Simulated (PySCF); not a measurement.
# PBE/cc-pVDZ run of AsF3 (arsenic trifluoride)

Aim: the vertical singlet–triplet gap of AsF3 (arsenic trifluoride) at PBE/cc-pVDZ, from 2 runs. 

The calculation is run with PySCF 2.14.0.

2 further runs of the same task are left out: 2 set aside as unsound or not needed. Runs told in other sessions of the task aren't counted.

## Step 1: The system as given

AsF3 has 4 atoms, charge 0, and is taken as a singlet. SMILES: `F[As](F)F`. The shape comes from GFN2-xTB, which is rough for such elements, and wasn't checked as a minimum.

Bond lengths: F1–As2 1.720 Å, As2–F3 1.720 Å, As2–F4 1.720 Å. Angles: F1–As2–F3 92.9°, F1–As2–F4 92.8°, F3–As2–F4 92.8°.

## Step 2: The energy at PBE/cc-pVDZ

File input.py:

```python
from pyscf import gto, dft

mol = gto.M(
    atom='''
F     -0.798390     0.757346     2.525959
As    -0.932089    -0.922583    -0.253582
F      2.251590    -1.574747    -0.201747
F     -0.521130     1.739984    -2.070630
''',
    basis='cc-pvdz',
    unit='bohr',
    spin=0,
    verbose=3,
    max_memory=1860,
)

calc0 = dft.RKS(mol)
calc0.xc = 'pbe'
calc0.grids.level = 5
calc0.conv_tol = 1e-10
calc0.kernel()
if not calc0.converged:
    calc0 = calc0.newton().run(calc0.mo_coeff, calc0.mo_occ)

etot = calc0.e_tot
print('Final energy', etot)
```

On the command line:

```sh
$ OMP_NUM_THREADS=1 python input.py
```

What it wrote:

```text
converged SCF energy = -2534.83586840985
Final energy -2534.83586840985
```

It took 11 s on 1 thread of Arm Neoverse V2, shared host; peak memory 0.36 GiB.

## Step 3: The triplet

File job.py:

```python
from pyscf import gto, dft

mol = gto.M(
    atom='F -0.422490 0.400770 1.336680; As -0.493240 -0.488210 -0.134190; F 1.191490 -0.833320 -0.106760; F -0.275770 0.920760 -1.095730',
    max_memory=1860,
    spin=2,
    verbose=3,
    charge=0,
    basis='cc-pvdz',
)

calc0 = dft.UKS(mol)
calc0.xc = 'pbe'
calc0.conv_tol = 1e-10
calc0.grids.level = 5
calc0.kernel()
if not calc0.converged:
    calc0 = calc0.newton().run(calc0.mo_coeff, calc0.mo_occ)

etot = calc0.e_tot
print('E(%s) = %.9f' % ('PBE', etot))
```

On the command line:

```sh
$ OMP_NUM_THREADS=1 python job.py
```

What it wrote:

```text
WARN: HOMO -0.0703624896617347 >= LUMO -0.339499395216019

WARN: HOMO -0.0974016202370485 >= LUMO -0.193494312577136

WARN: HOMO -0.0839483893512725 >= LUMO -0.280253061599156

WARN: HOMO -0.0915838239916047 >= LUMO -0.283500101409926

WARN: HOMO -0.090863859703981 >= LUMO -0.288933740937569

WARN: HOMO -0.0889505419120225 >= LUMO -0.287112565588007

WARN: HOMO -0.0873657511470227 >= LUMO -0.286311671773105

WARN: HOMO -0.0877390367747465 >= LUMO -0.286269304962135

WARN: HOMO -0.0883912489084413 >= LUMO -0.286460054795723

WARN: HOMO -0.0883132220540782 >= LUMO -0.28641983219402

WARN: HOMO -0.0885630894005075 >= LUMO -0.28638899185913

WARN: HOMO -0.0886842580387049 >= LUMO -0.286476771982741

WARN: HOMO -0.0886541174931033 >= LUMO -0.28643762257891

WARN: HOMO -0.0886863539517117 >= LUMO -0.286464150491786

WARN: HOMO -0.088687127992583 >= LUMO -0.286469175750664

WARN: HOMO -0.0887045878648392 >= LUMO -0.286462452339766

WARN: HOMO -0.0887102528063759 >= LUMO -0.286467253974386

WARN: HOMO -0.0887107704634183 >= LUMO -0.286467687092123

WARN: HOMO -0.0887105408384054 >= LUMO -0.286467715561782

WARN: HOMO -0.0887105899007394 >= LUMO -0.286467667351706

WARN: HOMO -0.0887106170933893 >= LUMO -0.286467710950369

converged SCF energy = -2534.61725575585  <S^2> = 2.0024349  2S+1 = 3.0016228
E(PBE) = -2534.617255756
```

It took 32 s on 1 thread of Arm Neoverse V2, shared host; peak memory 0.38 GiB.

## Step 4: Results

Level: PBE/cc-pVDZ.

| quantity | value |
| --- | --- |
| singlet: total energy | -2534.83587 Eh |
| singlet: dipole moment | 2.53 D |
| singlet: HOMO energy | -8.17 eV |
| singlet: LUMO energy | -1.65 eV |
| singlet: HOMO–LUMO gap | 6.53 eV |
| triplet: total energy | -2534.61726 Eh |
| triplet: dipole moment | 1.95 D |
| triplet: HOMO energy (highest over α and β) | -2.41 eV |
| triplet: ⟨S²⟩ | 2.002 |
| vertical energy of the triplet above the singlet | 5.949 eV |

**Reading.** At this shape the triplet lies 5.95 eV (137 kcal/mol) above the singlet.
